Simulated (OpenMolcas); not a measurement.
**Gd³⁺ in Cs2NaYF6: CASSCF levels and susceptibility**

Aim: the ligand-field states of Gd³⁺ in this surrounding, its lowest levels with spin-orbit coupling and its magnetic susceptibility.

Method: state-averaged CASSCF, spin-orbit coupling by RASSI with atomic mean-field integrals. Code: OpenMolcas 26.06.

### 1 Starting point

* Species: Gd³⁺ (gadolinium, Z = 64, 61 electrons)
* Basis: ANO-RCC-VDZP [7s6p4d2f1g], 176 functions with the ligands
* Scalar Hamiltonian: DKH2, point nucleus
* Inactive shells: 1s 2s 2p 3s 3p 3d 4s 4p 4d 5s 5p of the metal, and all ligand shells
* Active space: 7 electrons in 7 orbitals (4f)
* Some configurations of this space: 4f7
* Orbitals: optimised for the highest spin of each parity, averaged over all roots

The outer shells:

4f7
```
4f [↑ ][↑ ][↑ ][↑ ][↑ ][↑ ][↑ ]
```

Gd³⁺ is taken with its 6 nearest fluoride ions at 2.077 Å, on the cation site of Cs2NaYF6 (a = 9.075 Å). The rest of the host is ab initio model potentials to 7.6 Å, with orthogonalisation functions on the cations behind the ligands, and point charges beyond; the distance is set by hand, nothing relaxes, and no local charge compensation is placed. Ligand basis ANO-RCC-VDZP.

```xyz
15

Gd    0.0000    0.0000    0.0000
F     2.0770    0.0000    0.0000
F     0.0000    2.0770    0.0000
F    -2.0770    0.0000    0.0000
F     0.0000   -2.0770    0.0000
F     0.0000    0.0000    2.0770
F     0.0000    0.0000   -2.0770
Cs    2.2687   -2.2687   -2.2687
Cs   -2.2687    2.2687    2.2687
Cs    2.2687   -2.2687    2.2687
Cs   -2.2687    2.2687   -2.2687
Cs    2.2687    2.2687   -2.2687
Cs   -2.2687   -2.2687    2.2687
Cs    2.2687    2.2687    2.2687
Cs   -2.2687   -2.2687   -2.2687
```

The work runs as a chain of OpenMolcas steps in one folder; each step below is one input file. Labels, J, g values, rates, χT and fits are worked out afterwards by a script from the matrices that RASSI stores.

### 2 Basis and integrals

Contents of a.inp:

```
&GATEWAY
Basis set
Gd.ANO-RCC-VDZP.
Gd1 0.0 0.0 0.0 Angstrom
End of basis
Basis set
F.ANO-RCC-VDZP.
L1 2.077000 0.000000 0.000000 Angstrom
L2 0.000000 2.077000 0.000000 Angstrom
L3 0.000000 0.000000 2.077000 Angstrom
End of basis
Basis set
Na.EMB-AIMP.Ruiperez.7s4p.1s1p.ECP.Cs2NaYF6.
PseudoCharge
* 3 symmetry-unique lattice sites within 7.6 angstrom
End of basis
Basis set
Cs.EMB-AIMP.Ruiperez.0s.0s.ECP.Cs2NaYF6.
PseudoCharge
* 16 symmetry-unique lattice sites within 7.6 angstrom
End of basis
Basis set
F.EMB-AIMP.Ruiperez.0s.0s.ECP.Cs2NaYF6.
PseudoCharge
* 27 symmetry-unique lattice sites within 7.6 angstrom
End of basis
Basis set
Y.EMB-AIMP.Ruiperez.0s.0s.ECP.Cs2NaYF6.
PseudoCharge
* 6 symmetry-unique lattice sites within 7.6 angstrom
End of basis
Symmetry
XYZ
AngMom=0.0 0.0 0.0
AMFI
RICD
XField
1537 Angstrom 0
* Evjen-weighted lattice charges
&SEWARD
```

Started as:

```console
$ OMP_NUM_THREADS=1 MOLCAS_MEM=2457 MOLCAS_PROJECT=a pymolcas a.inp > a.log
```

What it wrote:

```text
Basis set label: GD.ANO-RCC...7S6P4D2F1G.

      Electronic valence basis set:
      ------------------
      Associated Effective Charge  64.000000 au
      Associated Actual Charge     64.000000 au
      Nuclear Model: Point charge

      Shell  nPrim  nBasis  Cartesian Spherical Contaminant
         s      25       7        X
         p      22       6        X
         d      15       4                 X
         f      11       2                 X
         g       4       1                 X
                  Relativistic Douglas-Kroll-Hess integrals:
                    - DKH order of Hamiltonian: 2
                    - DKH order of Properties : 0
                  Atomic mean-field integrals
```

### 3 CASSCF: octets, 1 root

Contents of a.inp:

```
&RASSCF
FileOrb=start.orb
Symmetry=2
Spin=8
nActEl=7 0 0
Inactive=30 27
Ras2=0 7
CIRoot=1 1 1
SDav=1
CIMx=300
Iter=150 100
PrWF=0.3
OrbListing=Nothing
MaxOrb=0
LevShft=1.0
>>> COPY $Project.JobIph JOB001
```

start.orb holds start orbitals that the driver prepared beforehand, or those of the step before.

What it wrote:

```text
Wave function specifications:
      -----------------------------

      Number of closed shell electrons         114
      Number of electrons in active shells       7
      Max number of holes in RAS1 space          0
      Max nr of electrons in RAS3 space          0
      Number of inactive orbitals               57
      Number of active orbitals                  7
      Number of secondary orbitals             112
      Spin quantum number                      3.5
      State symmetry                             2
Orbital specifications:
      -----------------------

      Symmetry species                           1   2
                                                ag  au
      Frozen orbitals                            0   0
      Inactive orbitals                         30  27
      Active orbitals                            0   7
      RAS1 orbitals                              0   0
      RAS2 orbitals                              0   7
      RAS3 orbitals                              0   0
      Secondary orbitals                        60  52
      Deleted orbitals                           0   0
      Number of basis functions                 90  86
      Number of CSFs                             1
      Number of root(s) required                 1
      Iter CI   SX   CI       RASSCF       Energy    max ROT     max BLB   max BLB  Level Ln srch  Step   QN
          iter iter root      energy       change     param      element    value   shift minimum  type update
 Nr of preliminary CI iterations:   1
      Total energies have been shifted. Add               -11000.00 au
        1   1   10    1  -859.55079222    0.00E+00   6.24E-02   26  68 2 -3.34E-01*  0.83   0.00    SX    NO
        2   1   10    1  -860.26937032   -7.19E-01* -4.38E-02   30  33 1  1.45E-01*  0.53   0.00    SX    NO
        3   1   10    1  -860.33492377   -6.56E-02*  1.76E-02   30  33 1  5.57E-02*  0.49   0.00    SX    NO
        4   1    9    1  -860.34476748   -9.84E-03* -7.96E-03   30  33 1  2.51E-02*  0.47   0.00    SX    NO
        5   1    9    1  -860.34648138   -1.71E-03* -4.33E-03   30  33 1  1.04E-02*  0.47   1.56    LS   YES
        6   1    9    1  -860.34673215   -2.51E-04* -2.01E-03   13  49 1 -7.10E-03*  0.47   1.02    QN   YES
        7   1    9    1  -860.34684992   -1.18E-04*  5.77E-04   10  46 1  3.36E-03*  0.46   0.73    QN   YES
        8   1    7    1  -860.34687548   -2.56E-05* -8.91E-05   17  52 1 -4.33E-04*  0.47   0.99    QN   YES
        9   1    6    1  -860.34687621   -7.29E-07*  2.79E-05   17  51 2  1.16E-04*  0.47   0.96    QN   YES
       10   1    5    1  -860.34687629   -7.72E-08*  8.10E-06   17  51 2  2.50E-05   0.47   1.19    QN   YES
       11   1    5    1  -860.34687630   -1.18E-08* -3.54E-06   18  53 1 -8.15E-06   0.47   1.04    QN   YES
       12   1    4    1  -860.34687630   -6.22E-10   1.10E-06   10  42 2  3.07E-06   0.47   2.50    QN   YES
      Convergence after 12 iterations
       13   1    4    1  -860.34687630    1.91E-10   1.10E-06   12  44 2  4.49E-07   0.47   2.50    QN   YES
      Natural orbitals and occupation numbers for root  1
      sym 2:   1.000000   1.000000   1.000000   1.000000   1.000000   1.000000   1.000000
::    RASSCF root number  1 Total energy: -11860.34687630
```

### 4 CASSCF: sextets, 48 roots

Contents of a.inp:

```
&RASSCF
FileOrb=start.orb
Symmetry=2
Spin=6
nActEl=7 0 0
Inactive=30 27
Ras2=0 7
CIRoot=48 48 1
SDav=48
CIMx=300
Iter=150 100
PrWF=0.3
OrbListing=Nothing
MaxOrb=0
CIOnly
LevShft=1.0
>>> COPY $Project.JobIph JOB002
```

Started as:

```console
$ OMP_NUM_THREADS=1 MOLCAS_MEM=2457 MOLCAS_PROJECT=a pymolcas a.inp > a.log
```

What it wrote:

```text
Wave function specifications:
      -----------------------------

      Number of closed shell electrons         114
      Number of electrons in active shells       7
      Max number of holes in RAS1 space          0
      Max nr of electrons in RAS3 space          0
      Number of inactive orbitals               57
      Number of active orbitals                  7
      Number of secondary orbitals             112
      Spin quantum number                      2.5
      State symmetry                             2
Orbital specifications:
      -----------------------

      Symmetry species                           1   2
                                                ag  au
      Frozen orbitals                            0   0
      Inactive orbitals                         30  27
      Active orbitals                            0   7
      RAS1 orbitals                              0   0
      RAS2 orbitals                              0   7
      RAS3 orbitals                              0   0
      Secondary orbitals                        60  52
      Deleted orbitals                           0   0
      Number of basis functions                 90  86
      Number of CSFs                            48
      Number of root(s) required                48
      Iter CI   SX   CI       RASSCF       Energy    max ROT     max BLB   max BLB  Level Ln srch  Step   QN
          iter iter root      energy       change     param      element    value   shift minimum  type update
 Nr of preliminary CI iterations:   1
        1   1    0    0-11860.08035249    0.00E+00   0.00E+00   29  36 2 -2.45E-02*  0.00   0.00    SX    NO
      Natural orbitals and occupation numbers for root  1
      sym 2:   0.919238   0.931783   1.087551   0.999848   1.080784   1.068000   0.912795
      Natural orbitals and occupation numbers for root  2
      sym 2:   0.919190   0.925365   1.080813   0.919187   1.074635   1.080810   1.000000
      Natural orbitals and occupation numbers for root  3
      sym 2:   0.999848   0.912794   1.068000   0.919238   1.080784   1.087552   0.931784
::    RASSCF root number  1 Total energy: -11860.16118303
::    RASSCF root number  2 Total energy: -11860.16118303
::    RASSCF root number  3 Total energy: -11860.16118303
::    RASSCF root number  4 Total energy: -11860.14870996
::    RASSCF root number  5 Total energy: -11860.14868536
::    RASSCF root number  6 Total energy: -11860.14868536
::    RASSCF root number  7 Total energy: -11860.14868536
::    RASSCF root number  8 Total energy: -11860.14847627
::    RASSCF root number  9 Total energy: -11860.14847627
::    RASSCF root number 10 Total energy: -11860.14847627
::    RASSCF root number 11 Total energy: -11860.14819996
::    RASSCF root number 12 Total energy: -11860.14801212
::    RASSCF root number 13 Total energy: -11860.14801212
::    RASSCF root number 14 Total energy: -11860.14801212
::    RASSCF root number 15 Total energy: -11860.14792878
::    RASSCF root number 16 Total energy: -11860.14792878
::    RASSCF root number 17 Total energy: -11860.12452497
::    RASSCF root number 18 Total energy: -11860.12452497
::    RASSCF root number 19 Total energy: -11860.12452497
::    RASSCF root number 20 Total energy: -11860.12398241
::    RASSCF root number 21 Total energy: -11860.12398241
::    RASSCF root number 22 Total energy: -11860.04855607
::    RASSCF root number 23 Total energy: -11860.04779817
::    RASSCF root number 24 Total energy: -11860.04779817
::    RASSCF root number 25 Total energy: -11860.04779817
::    RASSCF root number 26 Total energy: -11860.04728946
::    RASSCF root number 27 Total energy: -11860.04728946
::    RASSCF root number 28 Total energy: -11860.04728946
::    RASSCF root number 29 Total energy: -11860.04717855
::    RASSCF root number 30 Total energy: -11860.04717855
```

CIOnly: the orbitals of an earlier block are kept, and only the CI is solved.

### 5 State interaction with spin-orbit coupling

Contents of a.inp:

```
&RASSI
NrOfJobIphs=2 1 16
1
1 2 3 4 5 6 7 8 9 10 11 12 13 14 15 16
IphNames
JOB001
JOB002
EJob
SpinOrbit
DIPRint=1.0
SOCoupling=1000.0
Subsets=2
Property=9
'ANGMOM' 1 'ANGMOM' 2 'ANGMOM' 3 'MLTPL  1' 1 'MLTPL  1' 2 'MLTPL  1' 3
'AMFI' 1 'AMFI' 2 'AMFI' 3
SOProperty=3
'ANGMOM' 1 'ANGMOM' 2 'ANGMOM' 3
```

What it wrote:

```text
SPIN-FREE ENERGIES:
  (Shifted by EMIN (a.u.) =     -11860.3468762992)

 SF State       Relative EMIN(au)   Rel lowest level(eV)    D:o, cm**(-1)

     1             0.0000000000        0.0000000000              0.0000
     2             0.1856932295        5.0529701913          40754.9531
     3             0.1856932295        5.0529701913          40754.9531
     4             0.1856932295        5.0529701913          40754.9531
     5             0.1981663036        5.3923798274          43492.4764
     6             0.1981908970        5.3930490495          43497.8741
     7             0.1981908970        5.3930490495          43497.8741
     8             0.1981908970        5.3930490495          43497.8741
     9             0.1983999932        5.3987388469          43543.7654
    10             0.1983999932        5.3987388469          43543.7654
    11             0.1983999932        5.3987388469          43543.7654
    12             0.1986762995        5.4062575245          43604.4076
    13             0.1988641418        5.4113689718          43645.6342
    14             0.1988641418        5.4113689718          43645.6342
    15             0.1988641418        5.4113689718          43645.6342
    16             0.1989474845        5.4136368435          43663.9258
    17             0.1989474845        5.4136368435          43663.9258
     Dipole printing threshold changed to   1.00000000E+00
Eigenvalues of complex Hamiltonian:
   -----------------------------------
  (Shifted by EMIN (a.u.) =     -11860.3468762992)

 SO State       Relative EMIN(au)   Rel lowest level(eV)    D:o, cm**(-1)

     1            -0.0038484942        0.0000000000              0.0000
     2            -0.0038484942        0.0000000000              0.0000
     3            -0.0038484939        0.0000000072              0.0001
     4            -0.0038484939        0.0000000072              0.0001
     5            -0.0038484939        0.0000000072              0.0001
     6            -0.0038484939        0.0000000072              0.0001
     7            -0.0038484935        0.0000000192              0.0002
     8            -0.0038484935        0.0000000192              0.0002
     9             0.1856900111        5.1576054769          41598.8936
    10             0.1856900111        5.1576054769          41598.8936
    11             0.1856903944        5.1576159063          41598.9777
    12             0.1856903944        5.1576159063          41598.9777
    13             0.1856903945        5.1576159076          41598.9777
    14             0.1856903945        5.1576159076          41598.9777
    15             0.1856926636        5.1576776549          41599.4757
    16             0.1856926637        5.1576776559          41599.4757
    17             0.1856926637        5.1576776559          41599.4757
    18             0.1856926636        5.1576776549          41599.4757
    19             0.1894574071        5.2601215434          42425.7414
    20             0.1894574071        5.2601215434          42425.7414
    21             0.1894579733        5.2601369496          42425.8657
    22             0.1894579733        5.2601369496          42425.8657
    23             0.1894579732        5.2601369484          42425.8657
    24             0.1894579732        5.2601369484          42425.8657
    25             0.1894589171        5.2601626336          42426.0728
    26             0.1894589171        5.2601626336          42426.0728
    27             0.1979334868        5.4907674232          44286.0259
    28             0.1979334868        5.4907674232          44286.0259
    29             0.1979562026        5.4913855506          44291.0114
    30             0.1979562026        5.4913855503          44291.0114
    31             0.1979562026        5.4913855506          44291.0114
    32             0.1979562026        5.4913855503          44291.0114
    33             0.1979716969        5.4918071707          44294.4120
    34             0.1979716969        5.4918071707          44294.4120
    35             0.1980678971        5.4944249119          44315.5255
    36             0.1980678971        5.4944249119          44315.5255
    37             0.1980678971        5.4944249115          44315.5255
    38             0.1980678971        5.4944249115          44315.5255
    39             0.1981076884        5.4955076894          44324.2587
    40             0.1981076884        5.4955076894          44324.2587
    41             0.1981262980        5.4960140832          44328.3431
Weights of the five most important spin-orbit-free states for each spin-orbit state.

 SO State  Total energy (au)           Spin-free states, spin, and weights
 -------------------------------------------------------------------------------------------------------
    1        -0.003848       1 3.5  0.9801    3 2.5  0.0066    2 2.5  0.0065    4 2.5  0.0065   11 2.5  0.0001
    2        -0.003848       1 3.5  0.9801    3 2.5  0.0066    2 2.5  0.0065    4 2.5  0.0065   11 2.5  0.0001
    3        -0.003848       1 3.5  0.9801    2 2.5  0.0072    4 2.5  0.0068    3 2.5  0.0056   10 2.5  0.0001
    4        -0.003848       1 3.5  0.9801    2 2.5  0.0072    3 2.5  0.0069    4 2.5  0.0055   10 2.5  0.0001
    5        -0.003848       1 3.5  0.9801    4 2.5  0.0071    2 2.5  0.0063    3 2.5  0.0062    9 2.5  0.0001
    6        -0.003848       1 3.5  0.9801    3 2.5  0.0073    4 2.5  0.0068    2 2.5  0.0055   11 2.5  0.0001
    7        -0.003848       1 3.5  0.9801    4 2.5  0.0065    2 2.5  0.0065    3 2.5  0.0065    9 2.5  0.0001
    8        -0.003848       1 3.5  0.9801    2 2.5  0.0065    3 2.5  0.0065    4 2.5  0.0065   10 2.5  0.0001
    9         0.185690       4 2.5  0.3333    3 2.5  0.3332    2 2.5  0.3332   14 2.5  0.0001   15 2.5  0.0001
   10         0.185690       4 2.5  0.3333    3 2.5  0.3332    2 2.5  0.3332   14 2.5  0.0001   15 2.5  0.0001
   11         0.185690       4 2.5  0.6284    3 2.5  0.2156    2 2.5  0.1558   13 2.5  0.0001   15 2.5  0.0001
   12         0.185690       4 2.5  0.6284    3 2.5  0.2157    2 2.5  0.1556   13 2.5  0.0001   15 2.5  0.0001
```

These steps: 65 s of run time, 1 thread of Arm Neoverse V2, shared host.

States without spin-orbit coupling:

```tsv
state	degeneracy	E (cm-1)
8A1	1	0
```

With spin-orbit coupling:

```
E (cm-1)  Degeneracy  2S+1     J  abs mJ (%)
     0.0           8     8  3.50    7/2 (25)
```

The table of states holds 1 of 8 computed; the rest, higher up, is left out.

Powder χT (cm³ K/mol): 7.85 at 2 K, 7.85 at 5 K, 7.85 at 10 K, 7.85 at 20 K, 7.85 at 50 K, 7.85 at 100 K, 7.85 at 150 K, 7.85 at 200 K, 7.85 at 250 K, 7.85 at 300 K.

The orbitals of the open shell are 99 to 100 % metal; the Mulliken charge of the metal is +2.44 e.

### 6 Outcome

| quantity | value |
| --- | --- |
| method | CASSCF |
| spin-free ground state | 8A1, 1-fold in its orbital part |
| lowest level | 8-fold |
| χT at 300 K | 7.85 cm³ K/mol |
| effective moment at 300 K | 7.92 μB |

What this shows: The spin-free ground state (8A1) comes to 100 % from free-ion S terms and keeps the highest spin of the shell. The sextets rest on orbitals optimised for another spin in at least one step, which raises them against the optimised states. Not all states of the active space went into the spin-orbit step. Terms of lower spin are left out of the spin-orbit mixing, so the small splitting that they give the half-filled shell's ground term is missing or unsound. High states of lower spin are left out of the spin-orbit mixing, and CASSCF puts spin-flip levels too high.
